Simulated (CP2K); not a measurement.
# C9H12F3Os− (SMILES C=[CH][Os-]([CH]=C)([CH]=C)([CH]=C)[C](F)(F)F): TPSS-D4/DZVP-MOLOPT-SCAN-GTH (core potential, ngrids 4)

Aim: the energy difference between two shapes of C9H12F3Os− at TPSS-D4/DZVP-MOLOPT-SCAN-GTH (core potential, ngrids 4), from 2 runs. 

Program for the calculation: CP2K 2026.2.

## (1) The molecule

C9H12F3Os−: 25 atoms, total charge -1, spin state singlet. As SMILES, `C=[CH][Os-]([CH]=C)([CH]=C)([CH]=C)[C](F)(F)F`. The shape comes from GFN2-xTB, which is rough for such elements, and wasn't checked as a minimum. This is one conformer, not always the lowest.

Some bond lengths: Os1–C2 2.092 Å, C2–C3 1.329 Å, Os1–C7 2.099 Å, C7–F8 1.392 Å, C7–F9 1.391 Å, C7–F10 1.390 Å, Os1–C11 2.001 Å, C11–C12 1.323 Å, Os1–C16 2.001 Å, C16–C17 1.323 Å, Os1–C21 2.006 Å, C21–C22 1.324 Å, C2–H4 1.101 Å, C3–H5 1.082 Å, C3–H6 1.089 Å, C11–H13 1.106 Å. Some angles: Os1–C2–C3 129.2°, C2–Os1–C7 178.9°, C2–Os1–C11 85.6°, C2–Os1–C16 81.7°, C2–Os1–C21 87.1°, C7–Os1–C11 95.4°, C7–Os1–C16 97.4°, C7–Os1–C21 92.7°, C11–Os1–C16 120.5°, C11–Os1–C21 117.6°.

## (2) A single-point energy at TPSS-D4/DZVP-MOLOPT-SCAN-GTH (core potential, ngrids 4)

calc.inp

```
&GLOBAL
   PROJECT calc
   RUN_TYPE ENERGY
   PRINT_LEVEL MEDIUM
&END GLOBAL

&FORCE_EVAL
   METHOD QUICKSTEP
   &DFT
      BASIS_SET_FILE_NAME BASIS_MOLOPT_UZH
      POTENTIAL_FILE_NAME POTENTIAL_UZH
      CHARGE -1
      &QS
         METHOD GAPW
         EPS_DEFAULT 1.0E-10
      &END QS
      &MGRID
         CUTOFF 320
         REL_CUTOFF 60
         NGRIDS 4
      &END MGRID
      &POISSON
         PERIODIC NONE
         POISSON_SOLVER WAVELET
      &END POISSON
      &SCF
         SCF_GUESS ATOMIC
         EPS_SCF 5.0E-07
         MAX_SCF 40
         &OT
            MINIMIZER DIIS
            PRECONDITIONER FULL_SINGLE_INVERSE
         &END OT
         &OUTER_SCF
            EPS_SCF 5.0E-07
            MAX_SCF 5
         &END OUTER_SCF
      &END SCF
      &XC
         &XC_FUNCTIONAL
            &MGGA_X_TPSS
            &END MGGA_X_TPSS
            &MGGA_C_TPSS
            &END MGGA_C_TPSS
         &END XC_FUNCTIONAL
         &VDW_POTENTIAL
            POTENTIAL_TYPE PAIR_POTENTIAL
            &PAIR_POTENTIAL
               TYPE DFTD4
               REFERENCE_FUNCTIONAL TPSS
            &END PAIR_POTENTIAL
         &END VDW_POTENTIAL
      &END XC
      &PRINT
         &MOMENTS
            PERIODIC F
            REFERENCE COM
            MAX_MOMENT 1
         &END MOMENTS
         &MO_CUBES
            NLUMO 1
            NHOMO -1
            WRITE_CUBE F
         &END MO_CUBES
         &HIRSHFELD OFF
         &END HIRSHFELD
      &END PRINT
   &END DFT
   &SUBSYS
      &CELL
         ABC 16.9 16.9 16.9
         PERIODIC NONE
      &END CELL
      &COORD
         Os    -0.254260    -0.040980     0.225700
         C      0.798240     0.064830    -1.579390
         C      2.090560     0.296090    -1.786130
         H      0.235190    -0.103640    -2.509940
         H      2.789430     0.471920    -0.979500
         H      2.543090     0.322540    -2.776820
         C     -1.317710    -0.184660     2.030120
         F     -0.508120    -0.262040     3.159510
         F     -2.110960    -1.320680     2.155220
         F     -2.201010     0.833970     2.366530
         C      0.718330     1.639000     0.713050
         C      0.437090     2.906550     0.458640
         H      1.545120     1.400480     1.407310
         H     -0.347440     3.187940    -0.231180
         H      0.974410     3.736040     0.906220
         C      0.666600    -1.814590     0.325430
         C      1.849670    -2.120340     0.833450
         H     -0.028060    -2.627510     0.045590
         H      2.572170    -1.357010     1.090700
         H      2.178100    -3.139950     1.006040
         C     -1.931440     0.139250    -0.859960
         C     -2.584850    -0.782940    -1.550040
         H     -2.381260     1.141660    -0.743830
         H     -2.176470    -1.773760    -1.704690
         H     -3.556430    -0.612160    -2.002060
      &END COORD
      &TOPOLOGY
         &CENTER_COORDINATES
         &END CENTER_COORDINATES
      &END TOPOLOGY
      &KIND Os
         BASIS_SET DZVP-MOLOPT-SCAN-GTH-q16
         POTENTIAL GTH-SCAN-q16
      &END KIND
      &KIND C
         BASIS_SET DZVP-MOLOPT-SCAN-GTH-q4
         POTENTIAL GTH-SCAN-q4
      &END KIND
      &KIND H
         BASIS_SET DZVP-MOLOPT-SCAN-GTH-q1
         POTENTIAL GTH-SCAN-q1
      &END KIND
      &KIND F
         BASIS_SET DZVP-MOLOPT-SCAN-GTH-q7
         POTENTIAL GTH-SCAN-q7
      &END KIND
   &END SUBSYS
&END FORCE_EVAL
```

Started as:

```
$ OMP_NUM_THREADS=4 cp2k.psmp -i calc.inp > calc.out 2>&1
```

Log:

```text
CP2K| version string:                                       CP2K version 2026.2
[...]
 GLOBAL| Method name                                                        CP2K
[...]
 GLOBAL| Run type                                                         ENERGY
[...]
 DFT| Spin restricted Kohn-Sham (RKS) calculation                            RKS
 DFT| Multiplicity                                                             1
[...]
 DFT| Charge                                                                  -1
[...]
 FUNCTIONAL| MGGA_X_TPSS:
[...]
 FUNCTIONAL| MGGA_C_TPSS:
[...]
 QS| Method:                                                                GAPW
[...]
 QS| Density cutoff [a.u.]:                                                160.0
[...]
 QS| Relative density cutoff [a.u.]:                                        30.0
[...]
                             - Atoms:                                         25
[...]
                             - Spherical basis functions:                    242
[...]
 Number of electrons:                                                         86
[...]
     1 OT DIIS     0.80E-01   14.4     0.09702600      -213.1802671848 -2.13E+02
[...]
    17 OT DIIS     0.80E-01   10.3     0.00000038      -222.1534053189 -2.76E-11
  *** SCF run converged in    17 steps ***
[...]
  Overlap energy of the core charge distribution:               0.00000642053585
  Self energy of the core charge distribution:               -470.21863965585555
  Core Hamiltonian energy:                                    128.53673102483046
  Hartree energy:                                             196.44976099651851
  Exchange-correlation energy:                                -40.10116258332185
  Dispersion energy:                                           -0.04461281539945
[...]
                     Mulliken Population Analysis
 #  Atom  Element  Kind  Atomic population                           Net charge
       1     Os       1         15.913185                              0.086815
       2     C        2          4.078786                             -0.078786
       3     C        2          4.105613                             -0.105613
       4     H        3          1.031824                             -0.031824
       5     H        3          1.035785                             -0.035785
       6     H        3          1.039684                             -0.039684
       7     C        2          3.748042                              0.251958
       8     F        4          7.243318                             -0.243318
       9     F        4          7.242212                             -0.242212
      10     F        4          7.243254                             -0.243254
      11     C        2          3.941522                              0.058478
      12     C        2          4.070083                             -0.070083
[...]
 HOMO - LUMO gap [eV] :    2.183578
 ENERGY| Total FORCE_EVAL ( QS ) energy [hartree]           -222.153405318937956
[...]
```

Wall time 21 min (4 threads of Intel Xeon Platinum 8259CL at 2.50GHz (Skylake/Cascade Lake), shared host); peak memory 2.9 GiB.

## (3) The distorted shape, same level

run.inp

```
&GLOBAL
 PROJECT run
 RUN_TYPE ENERGY
 PRINT_LEVEL MEDIUM
&END

&FORCE_EVAL
 METHOD Quickstep
 &DFT
  BASIS_SET_FILE_NAME BASIS_MOLOPT_UZH
  POTENTIAL_FILE_NAME POTENTIAL_UZH
  CHARGE -1
  MULTIPLICITY 1
  &QS
   METHOD GAPW
   EPS_DEFAULT 1.0E-10
  &END
  &MGRID
   CUTOFF 320
   REL_CUTOFF 60
   NGRIDS 4
  &END
  &POISSON
   PERIODIC NONE
   POISSON_SOLVER WAVELET
  &END
  &SCF
   SCF_GUESS ATOMIC
   EPS_SCF 5.0E-07
   MAX_SCF 40
   &OT ON
    MINIMIZER DIIS
    PRECONDITIONER FULL_SINGLE_INVERSE
   &END
   &OUTER_SCF
    EPS_SCF 5.0E-07
    MAX_SCF 5
   &END
  &END
  &XC
   &XC_FUNCTIONAL
    &MGGA_X_TPSS
    &END
    &MGGA_C_TPSS
    &END
   &END
   &VDW_POTENTIAL
    POTENTIAL_TYPE PAIR_POTENTIAL
    &PAIR_POTENTIAL
     TYPE DFTD4
     REFERENCE_FUNCTIONAL TPSS
    &END
   &END
  &END
  ! extra output
  &PRINT
   &MOMENTS
    PERIODIC F
    REFERENCE COM
    MAX_MOMENT 1
   &END
   &MO_CUBES
    NLUMO 1
    NHOMO -1
    WRITE_CUBE F
   &END
   &HIRSHFELD OFF
   &END
  &END
 &END
 ! atoms, cell and kinds
 &SUBSYS
  &CELL
   ABC [angstrom] 16.8 16.8 16.8
   PERIODIC NONE
  &END
  &COORD
   Os    -0.221204    -0.036121     0.192781
   C      0.827399     0.096613    -1.608405
   C      2.153822     0.208011    -1.767217
   H      0.277214    -0.091927    -2.479404
   H      2.823822     0.416796    -0.967295
   H      2.587229     0.375663    -2.767607
   C     -1.343371    -0.156628     1.983816
   F     -0.552328    -0.242271     3.129317
   F     -2.123892    -1.243206     2.101620
   F     -2.309988     0.755405     2.363847
   C      0.761712     1.622321     0.656420
   C      0.405336     2.921789     0.452729
   H      1.518731     1.343642     1.467397
   H     -0.368844     3.128326    -0.212673
   H      0.933592     3.676697     0.875034
   C      0.693748    -1.877758     0.311928
   C      1.818314    -2.229394     0.928018
   H     -0.065664    -2.628594     0.009116
   H      2.537728    -1.341137     1.131720
   H      2.168727    -3.111716     0.965417
   C     -1.961809     0.050271    -0.843043
   C     -2.610594    -0.733626    -1.494602
   H     -2.345271     1.146391    -0.662979
   H     -2.278182    -1.816385    -1.707464
   H     -3.575784    -0.561921    -1.975010
  &END
  &TOPOLOGY
   &CENTER_COORDINATES
   &END
  &END
  &KIND Os
   BASIS_SET DZVP-MOLOPT-SCAN-GTH-q16
   POTENTIAL GTH-SCAN-q16
  &END
  &KIND C
   BASIS_SET DZVP-MOLOPT-SCAN-GTH-q4
   POTENTIAL GTH-SCAN-q4
  &END
  &KIND H
   BASIS_SET DZVP-MOLOPT-SCAN-GTH-q1
   POTENTIAL GTH-SCAN-q1
  &END
  &KIND F
   BASIS_SET DZVP-MOLOPT-SCAN-GTH-q7
   POTENTIAL GTH-SCAN-q7
  &END
 &END
&END
```

Started as:

```
$ OMP_NUM_THREADS=4 cp2k.psmp -i run.inp > run.out 2>&1
```

Log, cut to the lines that bear on the results:

```text
CP2K| version string:                                       CP2K version 2026.2
[...]
 GLOBAL| Method name                                                        CP2K
[...]
 GLOBAL| Run type                                                         ENERGY
[...]
 DFT| Spin restricted Kohn-Sham (RKS) calculation                            RKS
 DFT| Multiplicity                                                             1
[...]
 DFT| Charge                                                                  -1
[...]
 FUNCTIONAL| MGGA_X_TPSS:
[...]
 FUNCTIONAL| MGGA_C_TPSS:
[...]
 QS| Method:                                                                GAPW
[...]
 QS| Density cutoff [a.u.]:                                                160.0
[...]
 QS| Relative density cutoff [a.u.]:                                        30.0
[...]
                             - Atoms:                                         25
[...]
                             - Spherical basis functions:                    242
[...]
 Number of electrons:                                                         86
[...]
     1 OT DIIS     0.80E-01   14.6     0.09765706      -213.1149000139 -2.13E+02
[...]
     8 OT DIIS     0.80E-01   10.3     0.00000020      -222.0799160464 -5.03E-11
  *** SCF run converged in     8 steps ***
[...]
  Overlap energy of the core charge distribution:               0.00002624622263
  Self energy of the core charge distribution:               -470.21863965585555
  Core Hamiltonian energy:                                    128.91885129151660
  Hartree energy:                                             196.15354263386564
  Exchange-correlation energy:                                -40.16266062867280
  Dispersion energy:                                           -0.04440238861745
[...]
                     Mulliken Population Analysis
 #  Atom  Element  Kind  Atomic population                           Net charge
       1     Os       1         15.919481                              0.080519
       2     C        2          4.059327                             -0.059327
       3     C        2          4.115129                             -0.115129
       4     H        3          1.042336                             -0.042336
[...]
 HOMO - LUMO gap [eV] :    2.098912
 ENERGY| Total FORCE_EVAL ( QS ) energy [hartree]           -222.079916046375786
[...]
```

Wall time 17 min (4 threads of Intel Xeon Platinum 8259CL at 2.50GHz (Skylake/Cascade Lake), shared host); peak memory 2.9 GiB.

## (4) Results

Level: TPSS-D4/DZVP-MOLOPT-SCAN-GTH (core potential, ngrids 4).

| quantity | value |
| --- | --- |
| first shape: total energy | -222.15341 Eh |
| first shape: HOMO energy | -0.73 eV |
| first shape: LUMO energy | 1.45 eV |
| first shape: HOMO–LUMO gap (to an unbound level, set by the basis) | 2.18 eV |
| first shape: dispersion energy | -117.13 kJ/mol |
| distorted shape: total energy | -222.07992 Eh |
| distorted shape: HOMO energy | -0.66 eV |
| distorted shape: LUMO energy | 1.44 eV |
| distorted shape: HOMO–LUMO gap (to an unbound level, set by the basis) | 2.10 eV |
| distorted shape: dispersion energy | -116.58 kJ/mol |
| energy change with the atoms displaced | 2.000 eV |

What this shows: With the atoms displaced the energy rises by 2.00 eV (193 kJ/mol). The first shape isn't relaxed at this level, so the change isn't measured from a minimum.
